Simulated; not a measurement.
# B2Pt3: a trial structure relaxed, part 2 of 4

The task: take a trial cell of B2Pt3 to zero force and stress.

DFT PBE, scalar-relativistic, plane waves, PAW. The steps go on from the part before.

**3. A loose first relaxation**

input.yaml reads:

```yaml
crystal:
  lattice:
    - [4.40845723, 0.0, 0.0]
    - [-2.20422861, 3.81783595, 0.0]
    - [0.0, 0.0, 4.33978225]
  atoms:
    - { symbol: B, position: [0.66666667, 0.33333333, 0.14899631] }
    - { symbol: B, position: [0.66666667, 0.33333333, 0.85100369] }
    - { symbol: Pt, position: [0.15698813, 0.84301187, 0.0] }
    - { symbol: Pt, position: [0.15698813, 0.31397627, 0.0] }
    - { symbol: Pt, position: [0.68602373, 0.84301187, 0.0] }
basis:
  ecutwfc: 420
kpoints:
  mp_grid: { grid: [6, 6, 4] }
hamiltonian:
  xc: pbe
scf:
  occupations: { method: gaussian, width: 0.1 }
  lower_state_search: "off"
output:
  forces: true
  stress: true
  eigenvalues: true
relax:
  adjacent_minimum: "off"
  f_tol: 0.04
  max_steps: 70
  cell: { stress_tol: 0.4 }
```

Started as:

```
dft run input.yaml --threads 1 --pin off --max-ram 2560MiB --backend cpu --events-out ev --progress --plain --runs-dir out
```

Output:

```text
Warning: RAYON_NUM_THREADS=1 ignored (pool sized by the plan → 1); use --threads N
Engine: dft, x86_64-unknown-linux-gnu
Pseudopotentials: kind: paw
Pseudopotential: B, paw, valence charge 3, recommended cutoff 420 eV (normal), B.paw
Pseudopotential: Pt, paw, valence charge 18, recommended cutoff 420 eV (normal), Pt.paw
Functional definition: PBE
  parameter kappa = 0.804
  parameter beta = 0.06672455060314922
  exchange = pbe_x(kappa = kappa, mu = beta*pi^2/3)
  correlation = pbe_c(beta = beta)
Crystal: 5 atoms, lattice volume = 73.042 Å³
Basis set: ecut = 420 eV, 1461 PW (Γ), exchange–correlation on 60×60×60 points (8 copies of the dense FFT grid, shifted against one another)
Bands: 36, of which v1, the nominal top of the filled ones, is band 30 counted from 1 (29 counted from 0)
Symmetry: 12 space group operations
Space group: P-6m2 (ITA 187), of the structure as read, at distance tolerance 4.2e-5 Å
k-points: 21 of 144 (time reversal used)
Non-local potential: B, projectors of the file, l = 0: 2, l = 1: 2, l = 2: 1
Non-local potential: Pt, projectors of the file, l = 0: 3, l = 1: 2, l = 2: 2, l = 3: 1
PAW form: soft (Blöchl's): semilocal exchange-correlation on the pseudo side does not see the compensation charge
PAW one-centre angular grid: B, 110 points (default); XC on 64 Gauss nodes
PAW one-centre angular grid: Pt, 590 points (default); XC on 64 Gauss nodes
Initial density: superposition of atomic densities (neutral atoms: chi_scale 0, normalization atom), corrected by the library's trained network
Initial wavefunctions: pseudopotential atomic-orbital guess
Functional: x = pbe(κ = 0.804, μ = 0.2195149727645171), c = pbe(β = 0.06672455060314922)
SCF iter   1: F=—  HF=-37862.151134 eV  |F-HF|=—  |Δ(HF+E_count)|=         —  Δρ=3.03e-2  dr2=8.73e-1  ethr=1.77e-3  ⟨swp⟩=7.1  Hψ=3318  notcnv=0
preconditioner: auto → LDOS  [metal: Δε(μ)=0.048 eV  Ē_g=8.974 eV  σ=0.100 eV  W_gap=0.26  n_scr=20 (ndim 8)  ℏωp=26.1 eV  f_vac=0.144  D(μ)=5.47/eV (n_scr^D=70)  β→1.0]
SCF iter   2: F=—  HF=-37862.041869 eV  |F-HF|=—  |Δ(HF+E_count)|=   1.09e-1  Δρ=1.23e-2  dr2=1.07e-1  ethr=1.46e-3  ⟨swp⟩=2.8  Hψ=1318  notcnv=0  defer=23
SCF iter   3: F=—  HF=-37862.041444 eV  |F-HF|=—  |Δ(HF+E_count)|=   4.25e-4  Δρ=6.90e-3  dr2=3.17e-2  ethr=1.79e-4  ⟨swp⟩=2.8  Hψ=1530  notcnv=0  defer=23
SCF iter   4: F=—  HF=-37862.032655 eV  |F-HF|=—  |Δ(HF+E_count)|=   8.79e-3  Δρ=1.50e-3  dr2=9.53e-4  ethr=5.29e-5  ⟨swp⟩=2.0  Hψ=1136  notcnv=0  defer=23
SCF iter   5: F=—  HF=-37862.032829 eV  |F-HF|=—  |Δ(HF+E_count)|=   1.74e-4  Δρ=9.57e-4  dr2=3.31e-4  ethr=1.59e-6  ⟨swp⟩=2.6  Hψ=1425  notcnv=0  defer=23
SCF iter   6: F=—  HF=-37862.032871 eV  |F-HF|=—  |Δ(HF+E_count)|=   4.21e-5  Δρ=6.10e-4  dr2=8.39e-5  ethr=5.52e-7  ⟨swp⟩=2.0  Hψ=1087  notcnv=0  defer=23
SCF iter   7: F=—  HF=-37862.032959 eV  |F-HF|=—  |Δ(HF+E_count)|=   8.74e-5  Δρ=1.72e-4  dr2=7.13e-6  ethr=1.40e-7  ⟨swp⟩=2.0  Hψ=1072  notcnv=0  defer=22
SCF iter   8: F=—  HF=-37862.032967 eV  |F-HF|=—  |Δ(HF+E_count)|=   8.14e-6  Δρ=3.01e-5  dr2=3.26e-7  ethr=1.19e-8  ⟨swp⟩=2.0  Hψ=1114  notcnv=0  defer=22
SCF iter   9: F=-37862.032967 eV  HF=-37862.032967 eV  |F-HF|=7.89e-9  |Δ(HF+E_count)|=   1.80e-7  Δρ=4.68e-6  dr2=7.04e-9  ethr=1.67e-10  ⟨swp⟩=11.0  Hψ=3458  notcnv=0
SCF 1 converged in 9 iterations: F = -37862.032967 eV  dr2 = 7.04e-9
relax step   1: F+E_penalty+E_count = -37862.03296698 eV  Δ(F+E_penalty+E_count) = +0.000e0 eV  max|allowed force component| = 1.887e1 eV/Å  Δτ_max = 0.0000 Å  P = +124.319 GPa  Ω = 73.042 Å³  (9 SCF iters, dr2 threshold 1.00e-7 eV, accepted)
Crystal: 5 atoms, lattice volume = 80.502 Å³
Basis set: ecut = 420 eV, 1617 PW (Γ), exchange–correlation on 60×60×60 points (8 copies of the dense FFT grid, shifted against one another)
Initial density: handed on by an earlier stage of this run
Initial wavefunctions: those handed on with the density
SCF iter   1: F=—  HF=-37870.725960 eV  |F-HF|=—  |Δ(HF+E_count)|=         —  Δρ=5.12e-2  dr2=3.02e0  ethr=3.10e-3  ⟨swp⟩=6.2  Hψ=3017  notcnv=0
preconditioner: auto → LDOS  [metal: Δε(μ)=0.067 eV  Ē_g=7.794 eV  σ=0.100 eV  W_gap=0.36  n_scr=20 (ndim 8)  ℏωp=24.8 eV  f_vac=0.138  D(μ)=2.61/eV (n_scr^D=20)  β→1.0]
SCF iter   2: F=—  HF=-37870.116087 eV  |F-HF|=—  |Δ(HF+E_count)|=   6.10e-1  Δρ=2.95e-2  dr2=3.88e-1  ethr=3.10e-3  ⟨swp⟩=2.8  Hψ=1374  notcnv=0  defer=23
SCF iter   3: F=—  HF=-37870.078450 eV  |F-HF|=—  |Δ(HF+E_count)|=   3.76e-2  Δρ=1.49e-2  dr2=1.57e-1  ethr=6.46e-4  ⟨swp⟩=2.0  Hψ=1278  notcnv=0  defer=23
SCF iter   4: F=—  HF=-37870.065055 eV  |F-HF|=—  |Δ(HF+E_count)|=   1.34e-2  Δρ=5.42e-3  dr2=1.98e-2  ethr=2.61e-4  ⟨swp⟩=1.3  Hψ=846  notcnv=0  defer=22
SCF iter   5: F=—  HF=-37870.064521 eV  |F-HF|=—  |Δ(HF+E_count)|=   5.34e-4  Δρ=2.10e-3  dr2=9.51e-4  ethr=3.30e-5  ⟨swp⟩=2.0  Hψ=1002  notcnv=0  defer=22
SCF iter   6: F=—  HF=-37870.065789 eV  |F-HF|=—  |Δ(HF+E_count)|=   1.27e-3  Δρ=8.02e-4  dr2=4.27e-4  ethr=1.59e-6  ⟨swp⟩=2.0  Hψ=1137  notcnv=0  defer=22
SCF iter   7: F=—  HF=-37870.065823 eV  |F-HF|=—  |Δ(HF+E_count)|=   3.31e-5  Δρ=1.99e-4  dr2=2.45e-5  ethr=7.11e-7  ⟨swp⟩=2.0  Hψ=1125  notcnv=0  defer=22
SCF iter   8: F=-37870.065825 eV  HF=-37870.065825 eV  |F-HF|=4.64e-7  |Δ(HF+E_count)|=   2.13e-6  Δρ=3.63e-5  dr2=3.29e-7  ethr=8.33e-10  ⟨swp⟩=10.2  Hψ=4033  notcnv=0
SCF 2 converged in 8 iterations: F = -37870.065825 eV  dr2 = 3.29e-7
relax step   2: F+E_penalty+E_count = -37870.06582509 eV  Δ(F+E_penalty+E_count) = -8.033e0 eV  max|allowed force component| = 7.573e0 eV/Å  Δτ_max = 0.1132 Å  P = +54.659 GPa  Ω = 80.502 Å³  energy of the carried Pulay correction = -6.914e-3 eV  (8 SCF iters, dr2 threshold 5.00e-7 eV, accepted)
Crystal: 5 atoms, lattice volume = 81.278 Å³
Basis set: ecut = 420 eV, 1579 PW (Γ), exchange–correlation on 60×60×60 points (8 copies of the dense FFT grid, shifted against one another)
iter 1 solved again at ethr=9.55e-4 eV; its pass at ethr=3.10e-3 eV (dr2=5.73e-1 eV) is discarded
SCF iter   1: F=—  HF=-37873.221295 eV  |F-HF|=—  |Δ(HF+E_count)|=         —  Δρ=2.19e-2  dr2=5.81e-1  ethr=9.55e-4  ⟨swp⟩=1.0  Hψ=3845  notcnv=0
preconditioner: auto → LDOS  [metal: Δε(μ)=0.007 eV  Ē_g=7.116 eV  σ=0.100 eV  W_gap=0.04  n_scr=20 (ndim 8)  ℏωp=24.7 eV  f_vac=0.088  D(μ)=8.27/eV (n_scr^D=94)  β→1.0]
SCF iter   2: F=—  HF=-37873.078488 eV  |F-HF|=—  |Δ(HF+E_count)|=   1.43e-1  Δρ=1.17e-2  dr2=6.16e-2  ethr=9.55e-4  ⟨swp⟩=2.3  Hψ=1216  notcnv=0
SCF iter   3: F=—  HF=-37873.081573 eV  |F-HF|=—  |Δ(HF+E_count)|=   3.08e-3  Δρ=8.45e-3  dr2=4.11e-2  ethr=1.03e-4  ⟨swp⟩=2.3  Hψ=1398  notcnv=0  defer=19
SCF iter   4: F=—  HF=-37873.073948 eV  |F-HF|=—  |Δ(HF+E_count)|=   7.62e-3  Δρ=2.54e-3  dr2=1.73e-3  ethr=6.85e-5  ⟨swp⟩=2.3  Hψ=1057  notcnv=0  defer=19
SCF iter   5: F=—  HF=-37873.074049 eV  |F-HF|=—  |Δ(HF+E_count)|=   1.02e-4  Δρ=8.89e-4  dr2=1.74e-4  ethr=2.89e-6  ⟨swp⟩=2.5  Hψ=1108  notcnv=0  defer=19
SCF iter   6: F=—  HF=-37873.074246 eV  |F-HF|=—  |Δ(HF+E_count)|=   1.97e-4  Δρ=2.57e-4  dr2=1.41e-5  ethr=2.90e-7  ⟨swp⟩=2.0  Hψ=1086  notcnv=0  defer=19
SCF iter   7: F=—  HF=-37873.074263 eV  |F-HF|=—  |Δ(HF+E_count)|=   1.71e-5  Δρ=5.36e-5  dr2=7.76e-7  ethr=2.36e-8  ⟨swp⟩=2.0  Hψ=1085  notcnv=0  defer=19
SCF iter   8: F=-37873.074264 eV  HF=-37873.074264 eV  |F-HF|=1.16e-7  |Δ(HF+E_count)|=   7.02e-7  Δρ=1.37e-5  dr2=1.82e-7  ethr=8.33e-10  ⟨swp⟩=9.2  Hψ=3195  notcnv=0
SCF 3 converged in 8 iterations: F = -37873.074264 eV  dr2 = 1.82e-7
relax step   3: F+E_penalty+E_count = -37873.07426367 eV  Δ(F+E_penalty+E_count) = -3.008e0 eV  max|allowed force component| = 4.759e0 eV/Å  Δτ_max = 0.0894 Å  P = +27.411 GPa  Ω = 81.278 Å³  energy of the carried Pulay correction = -7.595e-3 eV  (8 SCF iters, dr2 threshold 5.00e-7 eV, accepted)
[... from here on, the SCF cycles and remarks between the steps are left out ...]
relax step   4: F+E_penalty+E_count = -37874.87147758 eV  Δ(F+E_penalty+E_count) = -1.797e0 eV  max|allowed force component| = 3.099e0 eV/Å  Δτ_max = 0.0954 Å  P = +9.606 GPa  Ω = 81.220 Å³  energy of the carried Pulay correction = -7.544e-3 eV  (7 SCF iters, dr2 threshold 5.00e-7 eV, accepted)
relax step   5: F+E_penalty+E_count = -37876.00382393 eV  Δ(F+E_penalty+E_count) = -1.132e0 eV  max|allowed force component| = 1.883e0 eV/Å  Δτ_max = 0.0906 Å  P = +1.657 GPa  Ω = 79.236 Å³  energy of the carried Pulay correction = -5.788e-3 eV  (7 SCF iters, dr2 threshold 5.00e-7 eV, accepted)
relax step   6: F+E_penalty+E_count = -37876.78622882 eV  Δ(F+E_penalty+E_count) = -7.824e-1 eV  max|allowed force component| = 4.316e-1 eV/Å  Δτ_max = 0.0673 Å  P = -0.683 GPa  Ω = 76.415 Å³  energy of the carried Pulay correction = -3.211e-3 eV  (6 SCF iters, dr2 threshold 5.00e-7 eV, accepted)
relax step   7: F+E_penalty+E_count = -37877.44135083 eV  Δ(F+E_penalty+E_count) = -6.551e-1 eV  max|allowed force component| = 2.232e-1 eV/Å  Δτ_max = 0.0100 Å  P = -1.013 GPa  Ω = 73.646 Å³  energy of the carried Pulay correction = -5.864e-4 eV  (7 SCF iters, dr2 threshold 5.00e-7 eV, accepted)
relax step   8: F+E_penalty+E_count = -37877.90385304 eV  Δ(F+E_penalty+E_count) = -4.625e-1 eV  max|allowed force component| = 5.591e-1 eV/Å  Δτ_max = 0.0142 Å  P = +2.000 GPa  Ω = 70.474 Å³  energy of the carried Pulay correction = +2.546e-3 eV  (7 SCF iters, dr2 threshold 5.00e-7 eV, accepted)
relax step   9: F+E_penalty+E_count = -37877.89594411 eV  Δ(F+E_penalty+E_count) = +7.909e-3 eV  max|allowed force component| = 1.636e0 eV/Å  Δτ_max = 0.0203 Å  P = +2.894 GPa  Ω = 69.758 Å³  energy of the carried Pulay correction = +3.272e-3 eV  (6 SCF iters, dr2 threshold 5.00e-7 eV, rejected (line search))
relax step  10: F+E_penalty+E_count = -37877.93285432 eV  Δ(F+E_penalty+E_count) = -2.900e-2 eV  max|allowed force component| = 3.904e-2 eV/Å  Δτ_max = 0.0051 Å  P = +0.354 GPa  Ω = 70.732 Å³  energy of the carried Pulay correction = +2.286e-3 eV  (7 SCF iters, accepted)
relax step  11: F+E_penalty+E_count = -37877.93288481 eV  Δ(F+E_penalty+E_count) = -3.049e-5 eV  max|allowed force component| = 5.036e-3 eV/Å  Δτ_max = 0.0005 Å  P = +0.008 GPa  Ω = 70.851 Å³  energy of the carried Pulay correction = +2.167e-3 eV  (6 SCF iters, dr2 threshold 4.21e-7 eV, accepted)
relax step  12: F+E_penalty+E_count = -37878.03425190 eV  Δ(F+E_penalty+E_count) = -1.014e-1 eV  max|allowed force component| = 4.885e-3 eV/Å  Δτ_max = 0.0000 Å  P = +2.212 GPa  Ω = 70.851 Å³  stress off target by 3.34e0 GPa  SCF on the basis re-selected at this cell (its energy is not comparable with the rows above)  (6 SCF iters)
relax step  13: F+E_penalty+E_count = -37878.04265913 eV  Δ(F+E_penalty+E_count) = -8.407e-3 eV  max|allowed force component| = 1.112e-2 eV/Å  Δτ_max = 0.0002 Å  P = +0.348 GPa  Ω = 71.547 Å³  energy of the carried Pulay correction = -5.106e-4 eV  (6 SCF iters, dr2 threshold 5.00e-7 eV, accepted)
relax step  14: F+E_penalty+E_count = -37878.04279487 eV  Δ(F+E_penalty+E_count) = -1.357e-4 eV  max|allowed force component| = 1.727e-3 eV/Å  Δτ_max = 0.0001 Å  P = -0.000 GPa  Ω = 71.685 Å³  energy of the carried Pulay correction = -6.109e-4 eV  (6 SCF iters, dr2 threshold 5.00e-7 eV, accepted)
iter 1 solved again at ethr=6.38e-8 eV; its pass at ethr=3.10e-3 eV (dr2=3.83e-5 eV) is discarded
SCF iter   1: F=—  HF=-37878.043416 eV  |F-HF|=—  |Δ(HF+E_count)|=         —  Δρ=1.04e-4  dr2=3.56e-7  ethr=6.38e-8  ⟨swp⟩=3.1  Hψ=4453  notcnv=0
preconditioner: auto → Resta (q_TF=auto, 2.649 Å⁻¹)  ε∞=15.6  [insulator: Δε(μ)=0.198 eV  Ē_g=6.893 eV  σ=0.100 eV  W_gap=0.67  n_scr=26 (ndim 8)  ℏωp=26.3 eV  f_vac=0.000  D(μ)=1.04/eV (n_scr^D=6)  ε∞_Penn≈15.6]
SCF iter   2: F=—  HF=-37878.043462 eV  |F-HF|=—  |Δ(HF+E_count)|=   4.61e-5  Δρ=5.29e-5  dr2=8.70e-8  ethr=5.93e-10  ⟨swp⟩=2.6  Hψ=1329  notcnv=0
iter 3 did not close the SCF: its close was put off for the readings that it lacked (scf_convergence_deferred on its scf_iter line)
SCF iter   3: F=-37878.043470 eV  HF=-37878.043470 eV  |F-HF|=9.10e-9  |Δ(HF+E_count)|=   7.49e-6  Δρ=2.16e-6  dr2=3.46e-10  ethr=1.45e-10  ⟨swp⟩=2.2  Hψ=1217  notcnv=0
iter 4 did not close the SCF: its close was put off for the readings that it lacked (scf_convergence_deferred on its scf_iter line)
SCF iter   4: F=-37878.043470 eV  HF=-37878.043470 eV  |F-HF|=1.46e-11  |Δ(HF+E_count)|=   9.17e-9  Δρ=2.92e-7  dr2=3.53e-11  ethr=1.00e-12  ⟨swp⟩=2.0  Hψ=1064  notcnv=0
iter 5 did not close the SCF: its close was put off for the readings that it lacked (scf_convergence_deferred on its scf_iter line)
SCF iter   5: F=-37878.043470 eV  HF=-37878.043470 eV  |F-HF|=1.46e-11  |Δ(HF+E_count)|=  7.28e-12  Δρ=4.06e-8  dr2=2.09e-12  ethr=1.00e-12  ⟨swp⟩=1.0  Hψ=756  notcnv=0
iter 6 did not close the SCF: its close was put off for the readings that it lacked (scf_convergence_deferred on its scf_iter line)
SCF iter   6: F=-37878.043470 eV  HF=-37878.043470 eV  |F-HF|=1.46e-11  |Δ(HF+E_count)|=  1.46e-11  Δρ=1.06e-8  dr2=1.08e-13  ethr=1.00e-12  ⟨swp⟩=1.0  Hψ=756  notcnv=0
SCF iter   7: F=-37878.043470 eV  HF=-37878.043470 eV  |F-HF|=7.28e-12  |Δ(HF+E_count)|=  1.46e-11  Δρ=3.23e-9  dr2=4.80e-15  ethr=1.00e-12  ⟨swp⟩=1.9  Hψ=1824  notcnv=0
SCF 15 converged in 7 iterations: F = -37878.043470 eV  dr2 = 4.80e-15
relax step  15: F+E_penalty+E_count = -37878.04346993 eV  Δ(F+E_penalty+E_count) = -6.751e-4 eV  max|allowed force component| = 1.658e-3 eV/Å  Δτ_max = 0.0000 Å  P = -0.002 GPa  Ω = 71.685 Å³  stress off target by 3.43e-3 GPa  SCF on the basis re-selected at this cell (its energy is not comparable with the rows above)  (7 SCF iters)
basis re-selected at this cell: Δ(F+E_penalty+E_count) = -6.751e-4 eV, ΔP = -0.001 GPa vs the last step (what re-selecting the basis moved, of the pressure what is left beyond the Pulay correction that the steps carried, after the strain that the cell walked since its last selection, with what the two solves' SCF thresholds leave and, on support functions, any second-order correction that the steps lacked; it is no measure of the basis error at this ecutwfc). This SCF's stress stands 3.43e-3 GPa from its target on what of the cell is left free (relax.cell.stress_tol is 4.00e-1 GPa) and its largest allowed force component is 1.66e-3 eV/Å (relax.f_tol is 4.00e-2 eV/Å): within both
SCF converged after 7 iterations
Free energy (F): -37878.043470 eV
Harris-Foulkes:  -37878.043470 eV  (|F-HF|=7.28e-12)
Internal energy: -37878.038271 eV  (E = F + TS)
E sigma→0 (E₀):  -37878.040870 eV
Entropy (-TS):   -0.005199 eV (-1.040 meV/atom)
Fermi energy:    15.621926 eV
--- Per-component energies (eV) ---
  E_band       = -713.822613
  E_kinetic    = 2002.621589
  E_local      = -6278.613967  (includes V_loc(G=0)·N_el)
  E_nonlocal   = 628.505533
  E_hartree    = 2392.948442
  E_xc         = -845.562886
  E_vxc        = -979.084769  (∫ρ·V_xc dr)
  E_paw        = -28520.437418  (= ΣΔE_a)
  E_vpaw       = -873.148489  (= ΣTr[D̂ρ^β])
  E_aug_tail   = 0.000606  (compensation charges beyond the density's cutoff)
  E_ewald      = -7257.500171
  E_smearing   = -0.005199  (= −TS)
  E_closure    = -0.000000  (closes the sum)
  Σ components = -37878.043470   (vs F -37878.043470, Δ=0.00e0)
--- Forces (eV/Å), atoms counted from 1 ---
  atom   1  B     -0.00000000     0.00000000     0.00165843
  atom   2  B     -0.00000000     0.00000000    -0.00165843
  atom   3  Pt     0.00005467    -0.00003156     0.00000000
  atom   4  Pt     0.00000000     0.00006313     0.00000000
  atom   5  Pt    -0.00005467    -0.00003156     0.00000000
  max |Σ_I F_I| component: 5.76e-19 eV/Å
--- Stress (GPa, compression-positive) ---
       -0.000597      -0.000000       0.000000
       -0.000000      -0.000597       0.000000
        0.000000       0.000000      -0.003426
  P = ⅓ Tr σ = -0.0015 GPa (-0.015 kbar)
--- Band table (eV; the first three rows and the last of 21) ---
  k-point 0: bands = ["-82.3430", "-82.3045", "-82.3045", "-37.0187", "-36.7581", "-36.7581", "-36.4460", "-36.3949", "-36.3949", "-36.3835", "-36.3204", "-36.3204", "4.2711", "8.3670", "10.2987", "10.2987", "10.5160", "11.7754", "11.7754", "11.9999", "12.3033", "12.3033", "12.3773", "13.2746", "13.2746", "14.4326", "14.4326", "14.6879", "15.1655", "15.5879", "15.5879", "16.6797", "17.1722", "21.4454", "21.4454", "22.2778"]
  k-point 1: bands = ["-82.3416", "-82.3031", "-82.3031", "-37.0139", "-36.7538", "-36.7538", "-36.4428", "-36.4305", "-36.3920", "-36.3920", "-36.3642", "-36.3642", "4.9737", "8.6972", "9.7805", "10.4798", "10.4798", "11.1670", "11.4289", "11.4289", "12.6890", "13.8214", "13.8214", "13.8579", "13.8579", "14.5227", "14.5227", "14.7096", "14.7860", "15.2217", "15.2217", "17.1912", "18.5025", "21.4147", "21.4147", "21.7017"]
  k-point 2: bands = ["-82.3401", "-82.3017", "-82.3017", "-37.0090", "-36.7496", "-36.7496", "-36.4772", "-36.4396", "-36.4077", "-36.4077", "-36.3891", "-36.3891", "6.2349", "8.0672", "8.9803", "10.3616", "10.6425", "10.6425", "11.0262", "11.0262", "14.2984", "14.5070", "14.5692", "14.5692", "14.8055", "14.8055", "15.1931", "15.1931", "16.3311", "16.3311", "16.3452", "17.2102", "17.5428", "19.0757", "19.0757", "20.0460"]
  k-point 20: bands = ["-82.3209", "-82.3209", "-82.3017", "-36.7737", "-36.7737", "-36.6629", "-36.5248", "-36.5248", "-36.4789", "-36.4426", "-36.4426", "-36.4078", "7.1874", "7.7116", "10.7693", "10.7693", "11.5269", "11.5269", "11.5419", "11.6911", "11.6911", "12.5349", "12.5350", "13.1134", "14.2726", "14.2726", "14.2795", "15.0647", "15.7954", "16.6968", "16.6968", "16.8901", "16.8901", "20.7693", "21.0187", "21.0187"]
--- Relaxed structure (13 steps of the walk, 12 accepted, 2 SCFs on fresh bases) ---
  F+E_penalty+E_count = -37878.04346993 eV   max|allowed force component| = 1.658e-3 eV/Å   (the final SCF, on the basis selected at the relaxed cell)
  cell:  # Å, volume = 71.6848 Å³
    - [5.233246403095824, -3.426840854367783e-9, 0.0]
    - [-2.616623198580181, 4.532124331057942, 0.0]
    - [0.0, 0.0, 3.022415642250853]
  atoms:
    - { symbol: B, position: [0.6666666666666667, 0.33333333333333326, 0.24626601412295043] }
    - { symbol: B, position: [0.6666666666666667, 0.33333333333333326, 0.7537339858770498] }
    - { symbol: Pt, position: [0.1666664984491099, 0.8333335015508905, 0.0] }
    - { symbol: Pt, position: [0.16666649844910977, 0.33333299689821966, 0.0] }
    - { symbol: Pt, position: [0.6666670031017805, 0.8333335015508903, 0.0] }
```

Run time: 59 s. Hardware: 1 thread of Intel Xeon Platinum 8488C (Sapphire Rapids), shared host; peak memory 0.39 GiB.

Step by step:

| step | E - E(step 1) (eV/cell) | largest force component (eV/Å) | pressure (GPa) | volume (Å³) |
| --- | --- | --- | --- | --- |
| 1 | 0.0000 | 18.8665 | 124.32 | 73.04 |
| 2 | -8.0329 | 7.5732 | 54.66 | 80.50 |
| 3 | -11.0413 | 4.7588 | 27.41 | 81.28 |
| 4 | -12.8385 | 3.0987 | 9.61 | 81.22 |
| 5 | -13.9709 | 1.8825 | 1.66 | 79.24 |
| 6 | -14.7533 | 0.4316 | -0.68 | 76.42 |
| 7 | -15.4084 | 0.2232 | -1.01 | 73.65 |
| 8 | -15.8709 | 0.5591 | 2.00 | 70.47 |
| 9 | -15.8630 | 1.6364 | 2.89 | 69.76 |
| 10 | -15.8999 | 0.0390 | 0.35 | 70.73 |
| 11 | -15.8999 | 0.0050 | 0.01 | 70.85 |
| 12 | -16.0013 | 0.0049 | 2.21 | 70.85 |
| 13 | -16.0097 | 0.0111 | 0.35 | 71.55 |
| 14 | -16.0098 | 0.0017 | 0.00 | 71.68 |
| 15 | -16.0105 | 0.0017 | 0.00 | 71.68 |

Step 1 is the start. Steps 12, 15 each repeat the geometry before them on a plane-wave basis chosen anew, so the energy can jump there without any move. Step 9 was tried and not accepted.

|  | before | after | change |
| --- | --- | --- | --- |
| a (Å) | 4.408 | 5.233 | +18.7 % |
| b (Å) | 4.408 | 5.233 | +18.7 % |
| c (Å) | 4.340 | 3.022 | -30.4 % |
| volume (Å³/atom) | 14.61 | 14.34 | -1.9 % |
| shortest distance (Å) | 1.293 | 1.489 | +15.1 % |
| space group (0.01 Å) | P-6m2 | P6/mmm | changed |

(Continued in part 3 of 4.)
